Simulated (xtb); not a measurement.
# CH6BN2Si− (SMILES N#C[BH2-]N[SiH3]) at GFN0-xTB

What is the vertical singlet–triplet gap of CH6BN2Si− at GFN0-xTB? 

The calculation is run with xtb 6.7.1.

4 further runs of the same task are left out: 4 set aside as unsound or not needed.

### Step 1. The system as given

CH6BN2Si−: 11 atoms, total charge -1, spin state singlet. SMILES: `N#C[BH2-]N[SiH3]`. Geometry: relaxed at GFN2-xTB. This is one conformer, not always the lowest.

Bond lengths: N1–C2 1.156 Å, C2–B3 1.562 Å, B3–N4 1.561 Å, N4–Si5 1.678 Å, B3–H6 1.225 Å, B3–H7 1.211 Å, N4–H8 1.009 Å, Si5–H9 1.494 Å, Si5–H10 1.476 Å, Si5–H11 1.487 Å. Some angles: N1–C2–B3 178.3°, C2–B3–N4 108.2°, B3–N4–Si5 126.8°, C2–B3–H6 107.7°, C2–B3–H7 109.7°, N4–B3–H6 110.7°, N4–B3–H7 109.7°, B3–N4–H8 111.4°, Si5–N4–H8 116.8°, N4–Si5–H9 119.8°.

### Step 2. Energy and forces at GFN0-xTB

The input, start.xyz:

```xyz
11
CH6BN2Si
N      0.617630    -2.911550     1.762390
C      0.535810    -1.799230     1.457280
B      0.405180    -0.287770     1.085380
N     -0.399950    -0.182050    -0.247730
Si    -0.313900     1.054820    -1.378060
H     -0.191220     0.270680     1.997700
H      1.507120     0.191370     0.934750
H     -1.269790    -0.691540    -0.194950
H     -0.688310     2.447310    -0.985940
H      1.044060     1.181710    -1.942590
H     -1.246640     0.726260    -2.488220
```

Command:

```bash
$ xtb start.xyz --grad -c -1 -u 0 --gfn 0 > run.log
```

The program printed:

```text
* xtb version 6.7.1
[...]
          :  # basis functions                  38          :
[...]
          :  # electrons                        28          :
[...]
 Zeroth order Hamiltonian       ...        0 min,  0.000 sec ( 12.404%)
[...]
         ::                     SUMMARY                     ::
         :::::::::::::::::::::::::::::::::::::::::::::::::::::
         :: total energy             -16.032586647198 Eh    ::
         :: gradient norm              0.049577383615 Eh/a0 ::
         :: HOMO-LUMO gap              4.889082656618 eV    ::
         ::.................................................::
         :: H0 energy                -14.860257492703 Eh    ::
         :: repulsion energy           0.201764618785 Eh    ::
         :: electrostat energy        -1.334302449277 Eh    ::
         :: -> Gsolv                   0.000000000000 Eh    ::
         ::    -> Gsasa                0.000000000000 Eh    ::
         ::    -> Gshift               0.000000000000 Eh    ::
         :: dispersion energy         -0.003261139179 Eh    ::
         :: short-range corr.         -0.036530184824 Eh    ::
         :: add. restraining           0.000000000000 Eh    ::
         :: total charge              -1.000000000000 e     ::
         :::::::::::::::::::::::::::::::::::::::::::::::::::::
[...]
        14        2.0000           -0.4350563             -11.8385 (HOMO)
        15                         -0.2553858              -6.9494 (LUMO)
[...]
     #   Z          covCN         q      C6AA      α(0)
     1   7 N        0.911    -0.939    49.830    10.219
     2   6 C        1.812     0.452    22.049     7.579
     3   5 B        3.579    -0.095    38.123     9.973
     4   7 N        2.512    -0.989    50.225    10.607
     5  14 Si       3.573     0.647   133.575    21.453
     6   1 H        0.912     0.044     2.394     2.420
     7   1 H        0.921     0.061     2.187     2.313
     8   1 H        0.862     0.336     0.615     1.228
     9   1 H        0.908    -0.183     9.643     4.858
    10   1 H        0.915    -0.159     8.192     4.477
    11   1 H        0.911    -0.175     9.117     4.723
[...]
     #   Z sym  total        # sym  WBO       # sym  WBO       # sym  WBO
 ---------------------------------------------------------------------------
     1   7 N    2.877 --     2 C    2.773
     2   6 C    3.632 --     1 N    2.773     3 B    0.824
     3   5 B    3.286 --     7 H    0.835     6 H    0.834     2 C    0.824
                             4 N    0.704
     4   7 N    2.860 --     5 Si   1.156     8 H    0.951     3 B    0.704
     5  14 Si   3.919 --     4 N    1.156    10 H    0.896     9 H    0.892
                            11 H    0.890
     6   1 H    0.874 --     3 B    0.834
     7   1 H    0.878 --     3 B    0.835
     8   1 H    0.971 --     4 N    0.951
     9   1 H    0.902 --     5 Si   0.892
    10   1 H    0.905 --     5 Si   0.896
    11   1 H    0.900 --     5 Si   0.890
[...]
          | TOTAL ENERGY              -16.032586647198 Eh   |
          | GRADIENT NORM               0.049577383615 Eh/α |
          | HOMO-LUMO GAP               4.889082656618 eV   |
           -------------------------------------------------
[...]
```

Standard error:

```text
normal termination of xtb
```

Wall time 0.046 s (1 thread of Intel Xeon Platinum 8488C (Sapphire Rapids), shared host).

### Step 3. The triplet

The input, .CHRG:

```
-1
```

The input, .UHF:

```
2
```

The input, in.coord:

```
$coord angs
     0.6176300    -2.9115500     1.7623900  N
     0.5358100    -1.7992300     1.4572800  C
     0.4051800    -0.2877700     1.0853800  B
    -0.3999500    -0.1820500    -0.2477300  N
    -0.3139000     1.0548200    -1.3780600  Si
    -0.1912200     0.2706800     1.9977000  H
     1.5071200     0.1913700     0.9347500  H
    -1.2697900    -0.6915400    -0.1949500  H
    -0.6883100     2.4473100    -0.9859400  H
     1.0440600     1.1817100    -1.9425900  H
    -1.2466400     0.7262600    -2.4882200  H
$end
```

Command:

```bash
$ xtb in.coord --json --gfn 0 --grad | tee xtb.out
```

The program printed, cut to the lines that bear on the results:

```text
* xtb version 6.7.1
[...]
          :  # basis functions                  38          :
[...]
          :  # electrons                        28          :
[...]
 Zeroth order Hamiltonian       ...        0 min,  0.000 sec ( 11.557%)
[...]
         ::                     SUMMARY                     ::
         :::::::::::::::::::::::::::::::::::::::::::::::::::::
         :: total energy             -15.852934755428 Eh    ::
         :: gradient norm              0.270718818355 Eh/a0 ::
         :: HOMO-LUMO gap              0.239037777822 eV    ::
         ::.................................................::
         :: H0 energy                -14.680605600933 Eh    ::
         :: repulsion energy           0.201764618785 Eh    ::
         :: electrostat energy        -1.334302449277 Eh    ::
         :: -> Gsolv                   0.000000000000 Eh    ::
         ::    -> Gsasa                0.000000000000 Eh    ::
         ::    -> Gshift               0.000000000000 Eh    ::
         :: dispersion energy         -0.003261139179 Eh    ::
         :: short-range corr.         -0.036530184824 Eh    ::
         :: add. restraining           0.000000000000 Eh    ::
         :: total charge              -1.000000000000 e     ::
         :::::::::::::::::::::::::::::::::::::::::::::::::::::
[...]
        15        0.9903           -0.2553858              -6.9494 (HOMO)
        16        0.0097           -0.2466013              -6.7104 (LUMO)
[...]
          | TOTAL ENERGY              -15.852934755428 Eh   |
          | GRADIENT NORM               0.270718818355 Eh/α |
          | HOMO-LUMO GAP               0.239037777822 eV   |
           -------------------------------------------------
[...]
```

Standard error:

```text
normal termination of xtb
```

Wall time 0.034 s (1 thread of Intel Xeon Platinum 8488C (Sapphire Rapids), shared host).

### Step 4. Results

At GFN0-xTB:

```
                                        quantity         value
                           singlet: total energy  -16.03259 Eh
                            singlet: HOMO energy     -11.84 eV
                            singlet: LUMO energy      -6.95 eV
                          singlet: HOMO–LUMO gap       4.89 eV
                      singlet: dispersion energy  -8.56 kJ/mol
               singlet: largest force on an atom    1.820 eV/Å
         singlet: mean polarisability (D4 model)    79.8 bohr³
                           triplet: total energy  -15.85293 Eh
            triplet: HOMO energy (partly filled)      -6.95 eV
                            triplet: LUMO energy      -6.71 eV
                      triplet: dispersion energy  -8.56 kJ/mol
               triplet: largest force on an atom    9.929 eV/Å
         triplet: mean polarisability (D4 model)    79.8 bohr³
vertical energy of the triplet above the singlet      4.889 eV
```

The method runs without spin polarisation, so open shells lack the exchange term that lowers high spin: such gaps come out too high and can have the wrong sign. The largest force (singlet) is 1.82 eV/Å: the shape isn't a stationary point for this species at this level. At this shape the triplet lies 4.89 eV (472 kJ/mol) above the singlet. For an anion a state so high probably lies above electron detachment.
